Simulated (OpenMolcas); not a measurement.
# A workflow on GeH2Cl2 (dichlorogermane)

We compute the energy (HF/ANO-R0), then the energy (CASSCF(2,2)/ANO-R1), then the energy along one coordinate (CASPT2(2,2)/ANO-R1), then an energy scan (SC-NEVPT2(2,2)/ANO-R1), then the energy along one coordinate (MC-PDFT[tPBE](2,2)/ANO-R1) of GeH2Cl2 (dichlorogermane). 

Program for the calculation: OpenMolcas 26.06.

## (1) The system as given

The species is GeH2Cl2 (5 atoms), meant as a singlet with charge 0. SMILES: `[Cl][GeH2][Cl]`. The shape is that of a PBE0-D4/def2-TZVP optimisation.

Bond lengths: Cl1–Ge2 2.140 Å, Ge2–Cl3 2.140 Å, Ge2–H4 1.528 Å, Ge2–H5 1.528 Å. Angles: Cl1–Ge2–Cl3 108.2°, Cl1–Ge2–H4 108.2°, Cl1–Ge2–H5 108.2°, Cl3–Ge2–H4 108.2°, Cl3–Ge2–H5 108.2°, H4–Ge2–H5 115.8°.

## (2) A single-point energy at HF/ANO-R0 (sfX2C) (run 1)

mol.xyz reads:

```xyz
5

Cl    -1.771500    -0.157700     0.977200
Ge     0.027400     0.080300    -0.156400
Cl     1.579400    -1.030200     0.811000
H     -0.198900    -0.525000    -1.541400
H      0.413600     1.558900    -0.131900
```

step1.inp reads:

```
* Cl2GeH2 Hartree-Fock

&gateway
 coord=mol.xyz
 basis=ANO-R0
 group=NoSym

&seward

&scf
 prorbitals=0

&localisation
 occupied
 freeze
 pipek-mezey

&localisation
 fileorb=$Project.LocOrb
 virtual
 pipek-mezey
```

Started as:

```
$ export MOLCAS_MEM=1860
$ pymolcas step1.inp > step1.log
```

Output:

```text
--- Start Module: gateway ---
[...]
--- Stop Module: gateway /rc=_RC_ALL_IS_WELL_ ---
[...]
      Basis functions           38
[...]
       Convergence after   9 Iterations
[...]
::    Total SCF energy                              -3019.8853777928
[...]
      Total spin, S                                     0.0000000000
[...]
      Total electronic charge=   68.000000
      Total            charge=   -0.000000
[...]
      Dipole Moment (debye):
      Origin of the operator (angstrom)=   -0.0307   -0.2369    0.3378
                   X=  2.4869E-02               Y=  1.3592E-01               Z= -2.1192E-01           Total=  2.5299E-01
      Quadrupole Moment (debye*angstrom):
[...]
--- Start Module: localisation ---
[...]
--- Stop Module: localisation /rc=_RC_ALL_IS_WELL_ ---
--- Start Module: localisation ---
[...]
--- Stop Module: localisation /rc=_RC_ALL_IS_WELL_ ---
[...]
```

Run time: 2.6 s. Hardware: 1 thread of Intel Xeon 6975P-C (Granite Rapids), shared host; peak memory 0.38 GiB.

## (3) The energy at CASSCF(2,2)/ANO-R1 (sfX2C, RICD fitting) (run 2)

mol.xyz is that of step 2.

step2.input reads:

```
* Cl2GeH2 CASSCF
>>> EXPORT MOLCAS_PRINT=2

&GATEWAY
 Coord=mol.xyz
 Basis=ANO-R0
 Group=NoSym

&SEWARD

&RASSCF
 FileOrb=$CurrDir/step1.LocOrb
 Alter=2
 1 28 34
 1 35 38
 Spin=1
 Nactel=2 0 0
 Inactive=33
 Ras2=2
 OrbListing=Nothing
>>> COPY $Project.RunFile RUNFIL1
>>> COPY $Project.RasOrb INPORB

&GATEWAY
 Coord=mol.xyz
 Basis=ANO-R1
 Group=NoSym
 RICD

&SEWARD
>>> COPY $Project.RunFile RUNFIL2

&EXPBAS

&RASSCF
 FileOrb=$Project.ExpOrb
 Spin=1
 Nactel=2 0 0
 Inactive=33
 Ras2=2
 OrbListing=Nothing
 OrbAppear=Compact
```

Started as:

```
$ export MOLCAS_MEM=1860
$ pymolcas step2.input > step2.log
```

Output:

```text
--- Start Module: gateway ---
[...]
      Basis functions           38
[...]
      Number of active orbitals                  2
[...]
      Spin quantum number                      0.0
[...]
      Active orbitals                            2
[...]
      Number of CSFs                             3
[...]
      Number of root(s) required                 1
[...]
      Convergence after 10 iterations
[...]
      printout of CI-coefficients larger than  0.05 for root  1
      energy=   -3019.892135
      conf/sym  11     Coeff  Weight
             1  20   0.99585 0.99172
             3  02  -0.09100 0.00828
      Natural orbitals and occupation numbers for root  1
      sym 1:   1.983438   0.016562
      ************************************************************************************************************************
      *                                                    Final results                                                     *
[...]
::    RASSCF root number  1 Total energy:  -3019.89213502
[...]
      Basis functions           85
[...]
      Convergence after 12 iterations
[...]
      Natural orbitals and occupation numbers for root  1
      sym 1:   1.978011   0.021989
      ************************************************************************************************************************
      *                                                    Final results                                                     *
[...]
::    RASSCF root number  1 Total energy:  -3020.26817430
[...]
      Total electronic charge=   68.000000
      Total            charge=   -0.000000
[...]
      Dipole Moment (debye):
      Origin of the operator (angstrom)=   -0.0307   -0.2369    0.3378
                   X=  2.1220E-01               Y=  1.1890E+00               Z= -1.9626E+00           Total=  2.3045E+00
      Quadrupole Moment (debye*angstrom):
[...]
```

Wall time 9.9 s (1 thread of Intel Xeon 6975P-C (Granite Rapids), shared host); peak memory 0.38 GiB.

## (4) An energy scan at CASPT2(2,2)/ANO-R1 (sfX2C, RICD fitting, ipea shift 0.25 Eh, pt2 variant SS) (run 3)

step3.inp reads:

```
* Cl2GeH2 CASPT2
>>> COPY $CurrDir/step2.RasOrb $Project.RasOrb
>>> ForEach K in (1, 2, 3, 4, 5, 6, 7, 8, 9)
&GATEWAY
Coord = $CurrDir/point$K.xyz
Basis = ANO-R1
Group = NoSym
RICD
&SEWARD
&RASSCF
FileOrb = $Project.RasOrb
Spin = 1
Nactel = 2 0 0
Inactive = 33
Ras2 = 2
OrbListing = Nothing
OrbAppear = Compact
&CASPT2
Imaginary = 0.2
Frozen = 19
>>> EndDo
```

Started as:

```
$ export MOLCAS_MEM=1860
$ pymolcas step3.inp > step3.log
```

Output:

```text
[...]
      Basis functions           85
[...]
      Number of active orbitals                  2
[...]
      Spin quantum number                      0.0
[...]
      Active orbitals                            2
[...]
      Number of CSFs                             3
[...]
      Number of root(s) required                 1
[...]
      Convergence after 10 iterations
[...]
      printout of CI-coefficients larger than  0.05 for root  1
      energy=   -3020.258503
      conf/sym  11     Coeff  Weight
             1  20   0.99618 0.99237
             3  02  -0.08735 0.00763
      Natural orbitals and occupation numbers for root  1
      sym 1:   1.984739   0.015261
      ************************************************************************************************************************
      *                                                    Final results                                                     *
[...]
::    RASSCF root number  1 Total energy:  -3020.25850257
[...]
::    CASPT2 Root  1     Total energy:  -3021.00310170
[...]
      Convergence after 10 iterations
[...]
      Natural orbitals and occupation numbers for root  1
      sym 1:   1.978030   0.021970
      ************************************************************************************************************************
      *                                                    Final results                                                     *
[...]
      Convergence after  9 iterations
[...]
      Convergence after  9 iterations
[...]
      Convergence after  9 iterations
[...]
::    RASSCF root number  1 Total energy:  -3020.14323518
[...]
::    CASPT2 Root  1     Total energy:  -3020.87723319
[...]
      Convergence after  9 iterations
[...]
::    RASSCF root number  1 Total energy:  -3020.14060753
[...]
      Reference weight:           0.84335
[...]
::    CASPT2 Root  1     Total energy:  -3020.87415945
[...]
```

It took 68 s on 1 thread of Intel Xeon 6975P-C (Granite Rapids), shared host; peak memory 0.16 GiB.

The scan, from its lowest point:

```csv
H4–Ge2 (Å),energy (kJ/mol)
1.376,19.2
1.528,0.0
1.681,19.9
1.910,80.5
2.216,171.0
2.598,260.3
3.057,320.9
3.668,349.7
4.585,357.8
```

## (5) The energy along one coordinate at SC-NEVPT2(2,2)/ANO-R1 (sfX2C, RICD fitting, pt2 variant SC-NEVPT2) (run 4)

step4.inp reads:

```
>>> EXPORT MOLCAS_PRINT=2
>>> COPY $CurrDir/step2.RasOrb $Project.RasOrb
>>> ForEach K in (1, 2, 3, 4, 5, 6, 7, 8, 9)

&GATEWAY
 COORD = $CurrDir/point$K.xyz
 BASIS = ANO-R1
 GROUP = NoSym
 RICD

&SEWARD

&RASSCF
 FILEORB = $Project.RasOrb
 SPIN = 1
 NACTEL = 2 0 0
 INACTIVE = 33
 RAS2 = 2
 ORBLISTING = Nothing
 ORBAPPEAR = Compact

&CASPT2
 SC-NEVPT2
 FROZEN = 19
>>> EndDo
```

Started as:

```
$ export MOLCAS_MEM=1860
$ pymolcas step4.inp > step4.log
```

Output:

```text
--- Start Module: gateway ---
[...]
      Basis functions           85
[...]
      Number of active orbitals                  2
[...]
      Spin quantum number                      0.0
[...]
      Active orbitals                            2
[...]
      Number of CSFs                             3
[...]
      Number of root(s) required                 1
[...]
      Convergence after 10 iterations
[...]
      printout of CI-coefficients larger than  0.05 for root  1
      energy=   -3020.258503
      conf/sym  11     Coeff  Weight
             1  20   0.99618 0.99237
             3  02  -0.08735 0.00763
      Natural orbitals and occupation numbers for root  1
      sym 1:   1.984739   0.015261
      ************************************************************************************************************************
      *                                                    Final results                                                     *
[...]
::    RASSCF root number  1 Total energy:  -3020.25850257
[...]
::    SC-NEVPT2 Root  1     Total energy:  -3020.99630306
[...]
      Convergence after 10 iterations
[...]
      Natural orbitals and occupation numbers for root  1
      sym 1:   1.978030   0.021970
      ************************************************************************************************************************
      *                                                    Final results                                                     *
[...]
      Convergence after  9 iterations
[...]
      Convergence after  9 iterations
[...]
      Convergence after  9 iterations
[...]
::    RASSCF root number  1 Total energy:  -3020.14323518
[...]
::    SC-NEVPT2 Root  1     Total energy:  -3020.87543910
[...]
      Convergence after  9 iterations
[...]
::    RASSCF root number  1 Total energy:  -3020.14060753
[...]
::    SC-NEVPT2 Root  1     Total energy:  -3020.87258008
[...]
```

Run time: 68 s. Hardware: 1 thread of Intel Xeon 6975P-C (Granite Rapids), shared host; peak memory 0.16 GiB.

The scan, from its lowest point:

```csv
H4–Ge2 (Å),energy (kJ/mol)
1.376,21.6
1.528,0.0
1.681,18.1
1.910,76.6
2.216,165.2
2.598,253.0
3.057,311.9
3.668,339.0
4.585,346.5
```

## (6) The energy along one coordinate at MC-PDFT[tPBE](2,2)/ANO-R1 (sfX2C, RICD fitting) (run 5)

step5.inp reads:

```
* Cl2GeH2 MC-PDFT
>>> EXPORT MOLCAS_PRINT=2
>>> COPY $CurrDir/step2.RasOrb $Project.RasOrb
>>> ForEach K in (1, 2, 3, 4, 5, 6, 7, 8, 9)
&GATEWAY
Coord
$CurrDir/point$K.xyz
Basis
ANO-R1
Group
NoSym
RICD
&SEWARD
&RASSCF
FileOrb
$Project.RasOrb
Spin
1
Nactel
2 0 0
Inactive
33
Ras2
2
OrbListing
Nothing
OrbAppear
Compact
&MCPDFT
KSDFT
T:PBE
>>> EndDo
```

Started as:

```
$ export MOLCAS_MEM=1860
$ pymolcas step5.inp > step5.log
```

Output:

```text
--- Start Module: gateway ---
[...]
      Basis functions           85
[...]
      Number of active orbitals                  2
[...]
      Spin quantum number                      0.0
[...]
      Active orbitals                            2
[...]
      Number of CSFs                             3
[...]
      Number of root(s) required                 1
[...]
      Convergence after 10 iterations
[...]
      printout of CI-coefficients larger than  0.05 for root  1
      energy=   -3020.258503
      conf/sym  11     Coeff  Weight
             1  20   0.99618 0.99237
             3  02  -0.08735 0.00763
      Natural orbitals and occupation numbers for root  1
      sym 1:   1.984739   0.015261
      ************************************************************************************************************************
      *                                                    Final results                                                     *
[...]
::    RASSCF root number  1 Total energy:  -3020.25850257
[...]
::    MCPDFT root number  1 Total energy:  -3022.69802406
[...]
      Convergence after 10 iterations
[...]
      Natural orbitals and occupation numbers for root  1
      sym 1:   1.978030   0.021970
      ************************************************************************************************************************
      *                                                    Final results                                                     *
[...]
      Convergence after  9 iterations
[...]
      Convergence after  9 iterations
[...]
      Convergence after  9 iterations
[...]
::    RASSCF root number  1 Total energy:  -3020.14323518
[...]
::    MCPDFT root number  1 Total energy:  -3022.57422522
[...]
      Convergence after  9 iterations
[...]
::    RASSCF root number  1 Total energy:  -3020.14060753
[...]
::    MCPDFT root number  1 Total energy:  -3022.57211140
[...]
```

It took 73 s on 1 thread of Intel Xeon 6975P-C (Granite Rapids), shared host; peak memory 0.16 GiB.

The scan, from its lowest point:

```csv
H4–Ge2 (Å),energy (kJ/mol)
1.376,23.5
1.528,0.0
1.681,15.7
1.910,71.5
2.216,159.6
2.598,252.3
3.057,318.8
3.668,348.6
4.585,354.1
```

## (7) Outcome

| quantity | value |
| --- | --- |
| run 1, HF/ANO-R0: total energy | -3019.88538 Eh |
| run 1, HF/ANO-R0: dipole moment | 0.25 D |
| run 1, HF/ANO-R0: HOMO energy | -11.88 eV |
| run 1, HF/ANO-R0: LUMO energy | 1.66 eV |
| run 1, HF/ANO-R0: HOMO–LUMO gap | 13.54 eV |
| run 2, CASSCF(2,2)/ANO-R1: total energy | -3020.26817 Eh |
| run 2, CASSCF(2,2)/ANO-R1: dipole moment (CASSCF density) | 2.30 D |
| run 3, CASPT2(2,2)/ANO-R1: lowest energy of the scan | -3021.01043 Eh |
| run 4, SC-NEVPT2(2,2)/ANO-R1: lowest energy of the scan | -3021.00455 Eh |
| run 5, MC-PDFT[tPBE](2,2)/ANO-R1: lowest energy of the scan | -3022.70699 Eh |
